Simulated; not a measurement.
# A Cs vacancy in perovskite CsCaF3, 39 atoms, charge −1, part 2 of 2

PAW.

## Step 4: Nudged elastic band for the jump

in.yaml

```yaml
crystal:
  lattice:
    - [8.988828, 0.000000, 0.000000]
    - [0.000000, 8.988828, 0.000000]
    - [0.000000, 0.000000, 8.988828]
  atoms:
    - { symbol: Cs, position: [0.999448, 0.000533, 0.999939] }
    - { symbol: Cs, position: [0.999206, 0.000522, 0.500006] }
    - { symbol: Cs, position: [0.999486, 0.500541, 0.999894] }
    - { symbol: Cs, position: [0.999074, 0.500344, 0.499932] }
    - { symbol: Cs, position: [0.499311, 0.000510, 0.999901] }
    - { symbol: Cs, position: [0.499559, 0.000483, 0.500007] }
    - { symbol: Cs, position: [0.499228, 0.500598, 0.999855] }
    - { symbol: Ca, position: [0.251229, 0.252326, 0.251862] }
    - { symbol: Ca, position: [0.251263, 0.252411, 0.748064] }
    - { symbol: Ca, position: [0.251208, 0.748552, 0.251774] }
    - { symbol: Ca, position: [0.251269, 0.748597, 0.747939] }
    - { symbol: Ca, position: [0.747417, 0.252390, 0.251808] }
    - { symbol: Ca, position: [0.747443, 0.252530, 0.748167] }
    - { symbol: Ca, position: [0.747442, 0.748556, 0.251756] }
    - { symbol: Ca, position: [0.747499, 0.748693, 0.748069] }
    - { symbol: F, position: [0.248778, 0.249517, 0.999946] }
    - { symbol: F, position: [0.239303, 0.241087, 0.499955] }
    - { symbol: F, position: [0.248202, 0.751595, 0.999829] }
    - { symbol: F, position: [0.239988, 0.760082, 0.499864] }
    - { symbol: F, position: [0.749974, 0.249386, 0.999975] }
    - { symbol: F, position: [0.759431, 0.241645, 0.499975] }
    - { symbol: F, position: [0.750574, 0.751904, 0.999897] }
    - { symbol: F, position: [0.758902, 0.759942, 0.499925] }
    - { symbol: F, position: [0.999340, 0.249093, 0.248084] }
    - { symbol: F, position: [0.999362, 0.249478, 0.751802] }
    - { symbol: F, position: [0.999330, 0.751629, 0.248543] }
    - { symbol: F, position: [0.999406, 0.751586, 0.751128] }
    - { symbol: F, position: [0.499330, 0.240684, 0.241095] }
    - { symbol: F, position: [0.499369, 0.240954, 0.758946] }
    - { symbol: F, position: [0.499321, 0.759655, 0.240367] }
    - { symbol: F, position: [0.499413, 0.760090, 0.759202] }
    - { symbol: F, position: [0.248172, 0.000426, 0.248583] }
    - { symbol: F, position: [0.248134, 0.000529, 0.751267] }
    - { symbol: F, position: [0.239771, 0.500444, 0.240443] }
    - { symbol: F, position: [0.240188, 0.500502, 0.759383] }
    - { symbol: F, position: [0.750487, 0.000459, 0.248864] }
    - { symbol: F, position: [0.750747, 0.000638, 0.750959] }
    - { symbol: F, position: [0.758722, 0.500471, 0.240424] }
    - { symbol: F, position: [0.758697, 0.500618, 0.759590] }
  symmetry: { detect: false }
kpoints:
  mp_grid: { grid: [1, 1, 1], shift: [0.25, 0.25, 0.25] }
hamiltonian:
  xc: pbesol
total_charge: -1
scf:
  occupations: { method: fermi_dirac, width: 0.01 }
neb:
  images: 5
  f_tol: 0.06
  max_iterations: 90
  relax_end_points: true
  final_atoms:
    - { symbol: Cs, position: [0.999448, 0.000533, 0.999939] }
    - { symbol: Cs, position: [0.999206, 0.000522, 0.500006] }
    - { symbol: Cs, position: [0.999486, 0.500541, 0.999894] }
    - { symbol: Cs, position: [0.500000, 0.500000, 0.500000] }
    - { symbol: Cs, position: [0.499311, 0.000510, 0.999901] }
    - { symbol: Cs, position: [0.499559, 0.000483, 0.500007] }
    - { symbol: Cs, position: [0.499228, 0.500598, 0.999855] }
    - { symbol: Ca, position: [0.251229, 0.252326, 0.251862] }
    - { symbol: Ca, position: [0.251263, 0.252411, 0.748064] }
    - { symbol: Ca, position: [0.251208, 0.748552, 0.251774] }
    - { symbol: Ca, position: [0.251269, 0.748597, 0.747939] }
    - { symbol: Ca, position: [0.747417, 0.252390, 0.251808] }
    - { symbol: Ca, position: [0.747443, 0.252530, 0.748167] }
    - { symbol: Ca, position: [0.747442, 0.748556, 0.251756] }
    - { symbol: Ca, position: [0.747499, 0.748693, 0.748069] }
    - { symbol: F, position: [0.248778, 0.249517, 0.999946] }
    - { symbol: F, position: [0.239303, 0.241087, 0.499955] }
    - { symbol: F, position: [0.248202, 0.751595, 0.999829] }
    - { symbol: F, position: [0.239988, 0.760082, 0.499864] }
    - { symbol: F, position: [0.749974, 0.249386, 0.999975] }
    - { symbol: F, position: [0.759431, 0.241645, 0.499975] }
    - { symbol: F, position: [0.750574, 0.751904, 0.999897] }
    - { symbol: F, position: [0.758902, 0.759942, 0.499925] }
    - { symbol: F, position: [0.999340, 0.249093, 0.248084] }
    - { symbol: F, position: [0.999362, 0.249478, 0.751802] }
    - { symbol: F, position: [0.999330, 0.751629, 0.248543] }
    - { symbol: F, position: [0.999406, 0.751586, 0.751128] }
    - { symbol: F, position: [0.499330, 0.240684, 0.241095] }
    - { symbol: F, position: [0.499369, 0.240954, 0.758946] }
    - { symbol: F, position: [0.499321, 0.759655, 0.240367] }
    - { symbol: F, position: [0.499413, 0.760090, 0.759202] }
    - { symbol: F, position: [0.248172, 0.000426, 0.248583] }
    - { symbol: F, position: [0.248134, 0.000529, 0.751267] }
    - { symbol: F, position: [0.239771, 0.500444, 0.240443] }
    - { symbol: F, position: [0.240188, 0.500502, 0.759383] }
    - { symbol: F, position: [0.750487, 0.000459, 0.248864] }
    - { symbol: F, position: [0.750747, 0.000638, 0.750959] }
    - { symbol: F, position: [0.758722, 0.500471, 0.240424] }
    - { symbol: F, position: [0.758697, 0.500618, 0.759590] }
```

Started as:

```console
dft run in.yaml --threads 8 --pin off --max-ram 118750MiB --runs-dir r --events-out ev --progress --plain --backend cuda --devices 0,
```

Standard output:

```text
Pseudopotentials: kind: paw
Functional definition: PBEsol
  exchange = pbesol_x
  correlation = pbesol_c
parallel-image band execution: 3 concurrent image workers
NEB image 0
Crystal: 39 atoms, lattice volume = 726.289 Å³
Basis set: ecut = 420 eV, 14147 PW (Γ), exchange–correlation on 128×128×128 points (8 copies of the dense FFT grid, shifted against one another)
Bands: 195, of which v1, the nominal top of the filled ones, is band 156 counted from 1 (155 counted from 0)
Symmetry: 1 space group operations
k-points: 1
Non-local potential: Cs, projectors of the file, l = 0: 3, l = 1: 2, l = 2: 2, l = 3: 2
Non-local potential: Ca, projectors of the file, l = 0: 3, l = 1: 2, l = 2: 2
Non-local potential: F, projectors of the file, l = 0: 2, l = 1: 2, l = 2: 1
PAW form: soft (Blöchl's): semilocal exchange-correlation on the pseudo side does not see the compensation charge
PAW frozen core: Cs, regenerated for the run's functional, and the local potential with it (the file was generated under x = pbe(κ = 0.804, μ = 0.2195149727645171), c = pbe(β = 0.06672455060314922))
PAW frozen core: Ca, regenerated for the run's functional, and the local potential with it (the file was generated under x = pbe(κ = 0.804, μ = 0.2195149727645171), c = pbe(β = 0.06672455060314922))
PAW frozen core: F, regenerated for the run's functional, and the local potential with it (the file was generated under x = pbe(κ = 0.804, μ = 0.2195149727645171), c = pbe(β = 0.06672455060314922))
PAW one-centre angular grid: Cs, 194 points (default); XC on 64 Gauss nodes
PAW one-centre angular grid: Ca, 110 points (default); XC on 64 Gauss nodes
PAW one-centre angular grid: F, 110 points (default); XC on 64 Gauss nodes
Initial density: superposition of atomic densities (neutral atoms scaled as one to the charged cell's electrons: chi_scale 0, normalization atom), corrected by the library's trained network
Initial wavefunctions: pseudopotential atomic-orbital guess
Functional: x = pbesol(κ = 0.804, μ = 0.12345679012345678), c = pbesol(β = 0.046)
SCF iter   1: F=—  HF=-72725.192617 eV  |F-HF|=—  |Δ(HF+E_count)|=         —  Δρ=1.95e-2  dr2=1.76e0  ethr=1.77e-3  ⟨swp⟩=10.0  Hψ=1027  notcnv=0
preconditioner: auto → Resta (q_TF=auto, 2.370 Å⁻¹)  ε∞=3.1  [insulator: Δε(μ)=7.365 eV  Ē_g=16.527 eV  σ=0.010 eV  W_gap=1.00  n_scr=170 (ndim 8)  ℏωp=23.7 eV  f_vac=0.082  D(μ)=0.00/eV (n_scr^D=0)  ε∞_Penn≈3.1]
SCF iter   2: F=—  HF=-72724.709499 eV  |F-HF|=—  |Δ(HF+E_count)|=   4.83e-1  Δρ=4.81e-3  dr2=9.47e-2  ethr=5.64e-4  ⟨swp⟩=2.0  Hψ=377  notcnv=0  defer=35
SCF iter   3: F=—  HF=-72724.689309 eV  |F-HF|=—  |Δ(HF+E_count)|=   2.02e-2  Δρ=1.38e-3  dr2=1.61e-2  ethr=3.04e-5  ⟨swp⟩=3.0  Hψ=238  notcnv=0  defer=35
SCF iter   4: F=—  HF=-72724.688510 eV  |F-HF|=—  |Δ(HF+E_count)|=   7.98e-4  Δρ=3.16e-4  dr2=7.90e-4  ethr=5.18e-6  ⟨swp⟩=4.0  Hψ=325  notcnv=0  defer=35
SCF iter   5: F=—  HF=-72724.688887 eV  |F-HF|=—  |Δ(HF+E_count)|=   3.77e-4  Δρ=1.00e-4  dr2=5.89e-5  ethr=2.53e-7  ⟨swp⟩=2.0  Hψ=288  notcnv=0  defer=35
SCF iter   6: F=—  HF=-72724.686609 eV  |F-HF|=—  |Δ(HF+E_count)|=   2.28e-3  Δρ=6.86e-5  dr2=2.29e-5  ethr=1.89e-8  ⟨swp⟩=2.0  Hψ=351  notcnv=0  defer=35
SCF iter   7: F=—  HF=-72724.686606 eV  |F-HF|=—  |Δ(HF+E_count)|=   3.13e-6  Δρ=1.14e-5  dr2=1.36e-6  ethr=7.33e-9  ⟨swp⟩=2.0  Hψ=304  notcnv=0  defer=35
SCF iter   8: F=—  HF=-72724.686606 eV  |F-HF|=—  |Δ(HF+E_count)|=   1.84e-7  Δρ=3.42e-6  dr2=1.33e-7  ethr=4.35e-10  ⟨swp⟩=2.0  Hψ=242  notcnv=0  defer=35
SCF iter   9: F=-72724.686606 eV  HF=-72724.686606 eV  |F-HF|=2.68e-8  |Δ(HF+E_count)|=   5.87e-8  Δρ=2.46e-6  dr2=2.97e-8  ethr=3.21e-11  ⟨swp⟩=4.0  Hψ=559  notcnv=0
SCF 1 converged in 9 iterations: F = -72724.686606 eV  dr2 = 2.97e-8
NSCF: frozen V_eff on 1 k-points
NEB image 6
[... 10 lines left out ...]
NSCF: frozen V_eff on 1 k-points
NEB end point (image 0): max|allowed force component| = 6.032e-3 eV/Å (the criterion of neb.relax_end_points is 1.200e-2)
[... 56 lines left out ...]
--- Forces (eV/Å), atoms counted from 1 ---
  atom   1  Cs    -0.01184362     0.00048074     0.00048700
  atom   2  Cs     0.01191600    -0.00007748    -0.00068882
  atom   3  Cs     0.01212280    -0.00060031    -0.00007139
  atom   4  Cs     0.00001407     0.00002277     0.00000368
  atom   5  Cs     0.01199414    -0.00054316    -0.00052772
  atom   6  Cs    -0.01245453    -0.00010289     0.00065409
  atom   7  Cs    -0.01236578     0.00071547     0.00007378
  atom   8  Ca    -0.00056485     0.01878535     0.01870721
  atom   9  Ca    -0.00011399     0.01885138    -0.01874813
  atom  10  Ca    -0.00012538    -0.01883975     0.01865030
  atom  11  Ca     0.00030248    -0.01876550    -0.01871573
  atom  12  Ca     0.00074648     0.00083646     0.00101368
  atom  13  Ca     0.00024068     0.00109827    -0.00117884
  atom  14  Ca     0.00028132    -0.00094416     0.00107174
  atom  15  Ca    -0.00018509    -0.00081897    -0.00100930
  atom  16  F     -0.00021840    -0.00833916     0.00008535
  atom  17  F      0.00034230     0.00182135    -0.00004321
  atom  18  F     -0.00054581     0.00830776    -0.00000914
  atom  19  F      0.00030537    -0.00195801     0.00000312
  atom  20  F     -0.00018876     0.01156632     0.00002792
  atom  21  F      0.00030649    -0.00357224     0.00005343
  atom  22  F      0.00055149    -0.01176265     0.00003593
  atom  23  F     -0.00006810     0.00373231    -0.00003689
  atom  24  F      0.00435022     0.00052126     0.00104446
  atom  25  F      0.00447287    -0.00025104    -0.00089115
  atom  26  F      0.00444328    -0.00030828     0.00006489
  atom  27  F      0.00483809    -0.00008391    -0.00027344
  atom  28  F     -0.00498183     0.00028209    -0.00024189
  atom  29  F     -0.00463326     0.00048274     0.00054485
  atom  30  F     -0.00453704     0.00013852     0.00033716
  atom  31  F     -0.00446581    -0.00056763    -0.00043975
  atom  32  F      0.00035983     0.00000066    -0.00812735
  atom  33  F     -0.00036103    -0.00011169     0.00810581
  atom  34  F     -0.00013524     0.00006950     0.00166008
  atom  35  F      0.00008175     0.00005447    -0.00155082
  atom  36  F     -0.00075086    -0.00006846     0.01089617
  atom  37  F      0.00034236    -0.00005084    -0.01090538
  atom  38  F      0.00053703     0.00006045    -0.00311784
  atom  39  F      0.00000349    -0.00007046     0.00305774
  max |Σ_I F_I| component: 1.31e-5 eV/Å
--- Band table (eV) ---
[... 1 line left out ...]
--- NEB band (7 images, 5 band iterations, 437 SCF iterations, 30 more in tests of the images' electronic states and relaxations of end points) ---
  forward barrier  = 1.926925 eV
  backward barrier = 1.927047 eV
  lagrangian_above_aufbau_ev (what the smearing adds, to first order; not taken off the barriers): saddle image -0.000000 eV, end points -0.000000 and -0.000000 eV
  climbing image's point = a first-order saddle point (lowest curvatures found: -2.18 and 0.34 eV/Å²)
  energies are F+E_penalty+E_count in eV, relative to image 0
  image     s (Å)  Δ vs image 0  max|band force component| (eV/Å)
      0    0.0000      0.000000                                 —
      1    0.8100      0.384203                          2.713e-2
      2    1.6197      1.326638                          1.625e-2
  *   3    2.4295      1.926925                          1.885e-2
      4    3.2395      1.326283                          1.603e-2
      5    4.0496      0.383757                          2.733e-2
      6    4.8598     -0.000122                                 —
  saddle-point geometry (image 3):
  cell:  # Å, volume = 726.2886 Å³
    - [8.988828, 0.0, 0.0]
    - [0.0, 8.988828, 0.0]
    - [0.0, 0.0, 8.988828]
  atoms:
    - { symbol: Cs, position: [1.011459197056828, 0.0005393051696056203, 0.9999546860935985] }
    - { symbol: Cs, position: [1.006673186051756, 0.00047269551368415367, 0.4999321262900241] }
[... 14 atoms left out ...]
    - { symbol: F, position: [0.24925588273179547, 0.231807989048749, 0.49990571316490073] }
[... 1 atom left out ...]
    - { symbol: F, position: [0.24935968179289636, 0.7692230131250539, 0.49994272129650635] }
[... 1 atom left out ...]
    - { symbol: F, position: [0.7493874717314447, 0.20607225739391258, 0.49991724581480806] }
[... 1 atom left out ...]
    - { symbol: F, position: [0.7493971625448491, 0.7949355704223077, 0.4999318136141423] }
[... 4 atoms left out ...]
    - { symbol: F, position: [0.5016185256680072, 0.2472777007137314, 0.24681598925876644] }
[... 1 atom left out ...]
    - { symbol: F, position: [0.5015904306046232, 0.7536804875606546, 0.24672747744054194] }
[... 4 atoms left out ...]
    - { symbol: F, position: [0.24938504694591745, 0.5005272105327292, 0.7685718309310319] }
[... 2 atoms left out ...]
    - { symbol: F, position: [0.7493078007680194, 0.5005003128593105, 0.20545696318545661] }
    - { symbol: F, position: [0.7493981305501369, 0.5005171292633849, 0.7943993300618126] }
```

Run time: 18 s. Hardware: 1 × NVIDIA GB300 Max-Q with 8 threads of Arm Neoverse-V2, shared host; peak host memory 2.3 GiB.

The converged band, image by image:

```csv
image,path (Å),energy (eV),Cs4: x,y,z (Å)
0,0.00,0.000,8.980,4.497,4.494
1,0.81,0.384,8.279,4.498,4.492
2,1.62,1.327,7.531,4.498,4.493
3,2.43,1.927,6.736,4.499,4.494
4,3.24,1.326,5.941,4.499,4.494
5,4.05,0.384,5.193,4.500,4.495
6,4.86,0.000,4.489,4.499,4.494
```

At the highest image the nearest atoms to Cs4 are F23 at 2.65 Å, F21 at 2.65 Å, F39 at 2.65 Å, F38 at 2.65 Å, Ca13 at 3.29 Å.

The barrier read from these images is 1.93 eV, at the single k point (¼, ¼, ¼) in a cell of 39 atoms.

## Step 5: HSE06 single point

in.yaml

```yaml
crystal:
  lattice:
    - [8.988828, 0.000000, 0.000000]
    - [0.000000, 8.988828, 0.000000]
    - [0.000000, 0.000000, 8.988828]
  atoms:
    - { symbol: Cs, position: [0.011459, 0.000539, 0.999955] }
    - { symbol: Cs, position: [0.006673, 0.000473, 0.499932] }
    - { symbol: Cs, position: [0.006702, 0.500518, 0.999909] }
    - { symbol: Cs, position: [0.749384, 0.500504, 0.499928] }
    - { symbol: Cs, position: [0.487282, 0.000478, 0.999897] }
    - { symbol: Cs, position: [0.492086, 0.000551, 0.499919] }
    - { symbol: Cs, position: [0.492057, 0.500493, 0.999940] }
    - { symbol: Ca, position: [0.249388, 0.255456, 0.254876] }
    - { symbol: Ca, position: [0.249376, 0.255483, 0.744946] }
    - { symbol: Ca, position: [0.249376, 0.745535, 0.254903] }
    - { symbol: Ca, position: [0.249364, 0.745561, 0.744971] }
    - { symbol: Ca, position: [0.749357, 0.241376, 0.240790] }
    - { symbol: Ca, position: [0.749368, 0.241393, 0.759044] }
    - { symbol: Ca, position: [0.749367, 0.759621, 0.240809] }
    - { symbol: Ca, position: [0.749377, 0.759639, 0.759060] }
    - { symbol: F, position: [0.249504, 0.246770, 0.999910] }
    - { symbol: F, position: [0.249256, 0.231808, 0.499906] }
    - { symbol: F, position: [0.249367, 0.754251, 0.999937] }
    - { symbol: F, position: [0.249360, 0.769223, 0.499943] }
    - { symbol: F, position: [0.749157, 0.233575, 0.999912] }
    - { symbol: F, position: [0.749387, 0.206072, 0.499917] }
    - { symbol: F, position: [0.749414, 0.767456, 0.999938] }
    - { symbol: F, position: [0.749397, 0.794936, 0.499932] }
    - { symbol: F, position: [0.997137, 0.247260, 0.246538] }
    - { symbol: F, position: [0.997155, 0.247367, 0.753245] }
    - { symbol: F, position: [0.997153, 0.753676, 0.246743] }
    - { symbol: F, position: [0.997128, 0.753700, 0.753154] }
    - { symbol: F, position: [0.501619, 0.247278, 0.246816] }
    - { symbol: F, position: [0.501595, 0.247305, 0.752976] }
    - { symbol: F, position: [0.501590, 0.753680, 0.246727] }
    - { symbol: F, position: [0.501610, 0.753781, 0.753182] }
    - { symbol: F, position: [0.249387, 0.000496, 0.246139] }
    - { symbol: F, position: [0.249347, 0.000524, 0.753711] }
    - { symbol: F, position: [0.249384, 0.500488, 0.231269] }
    - { symbol: F, position: [0.249385, 0.500527, 0.768572] }
    - { symbol: F, position: [0.749364, 0.000495, 0.233130] }
    - { symbol: F, position: [0.749468, 0.000522, 0.766722] }
    - { symbol: F, position: [0.749308, 0.500500, 0.205457] }
    - { symbol: F, position: [0.749398, 0.500517, 0.794399] }
  symmetry: { detect: false }
kpoints:
  mp_grid: { grid: [1, 1, 1], shift: [0.25, 0.25, 0.25] }
hamiltonian:
  xc: hse06
total_charge: -1
scf:
  occupations: { method: fermi_dirac, width: 0.01 }
output:
  forces: true
  eigenvalues: true
  populations: true
  charged_corrections: { epsilon: 8 }
  eigenstates: { kpoints: [[0.25, 0.25, 0.25]], e_range: [-6.0, 6.0], localisation: true }
```

Started as:

```console
dft run in.yaml --threads 8 --pin off --max-ram 118750MiB --runs-dir r --events-out ev --progress --plain --backend cuda --devices 0,
```

From the report of the run (the log itself wasn't saved):

```
                   item             value
            plane waves             14147
               k points                 1
                  bands               195
              electrons               312
         SCF iterations                15
   outer exchange loops                 2
       free energy (eV)       -73729.3773
E at zero smearing (eV)       -73729.3773
      Fermi energy (eV)             5.296
   largest force (eV/Å)  0.057 on atom 19
     monopole term (eV)             0.284
```

Wall time 12 s (1 × NVIDIA GB300 Max-Q with 8 threads of Arm Neoverse-V2, shared host); peak host memory 2.8 GiB.

At the single k point (¼, ¼, ¼) the filled levels end at 0.815 eV and the empty ones begin at 9.778 eV, a spacing of 8.96 eV.

Frontier states and how far they spread:

```
level (eV)  spin  filling  atoms sharing it  main element  its share  largest atom
     -0.20  both     2.00              19.2             F       0.93             –
     -0.19  both     2.00              16.8             F       0.93             –
     -0.17  both     2.00              15.6             F       0.93    F33 (0.11)
     -0.17  both     2.00              17.5             F       0.93             –
     -0.10  both     2.00              11.1             F       0.96    F16 (0.11)
     -0.04  both     2.00               8.9             F       0.83    F38 (0.16)
      0.00  both     2.00              10.5             F       0.85    F21 (0.14)
      8.96  both     0.00              11.0             F       0.65    Cs4 (0.25)
```

## Step 6: Outcome

The summary covers parts 1 to 2.

| level | time | top filled to lowest empty (eV) |
| --- | --- | --- |
| PBEsol, relaxation | 3.2 s (GPU) | 7.65 |
| HSE06 | 12 s (GPU) | 9.69 |
| HSE06, at the band's top | 12 s (GPU) | 8.96 |

```
                   quantity                             value
                 relaxation  4 recorded steps, 0.56 eV gained
              largest shift                      0.17 Å (F21)
barrier forwards, backwards                     1.93, 1.93 eV
                       jump                      Cs by 4.49 Å
            band iterations                                 5
    top less start by HSE06                           2.18 eV
```

The relaxation lowers the energy by 0.56 eV; the largest shift is 0.17 Å (F21). The PBEsol barrier is 1.93 eV forwards and 1.93 eV back, about 75 times kT at 300 K, without charge corrections. The cell's size and k points aren't converged for it. The top is a first-order saddle. On the same two geometries HSE06 gives 2.18 eV. At the same k points, PBEsol gives a spacing 2.04 eV smaller than the 9.69 eV of HSE06. In a defect cell this spacing can involve defect levels, so it need not be the gap.
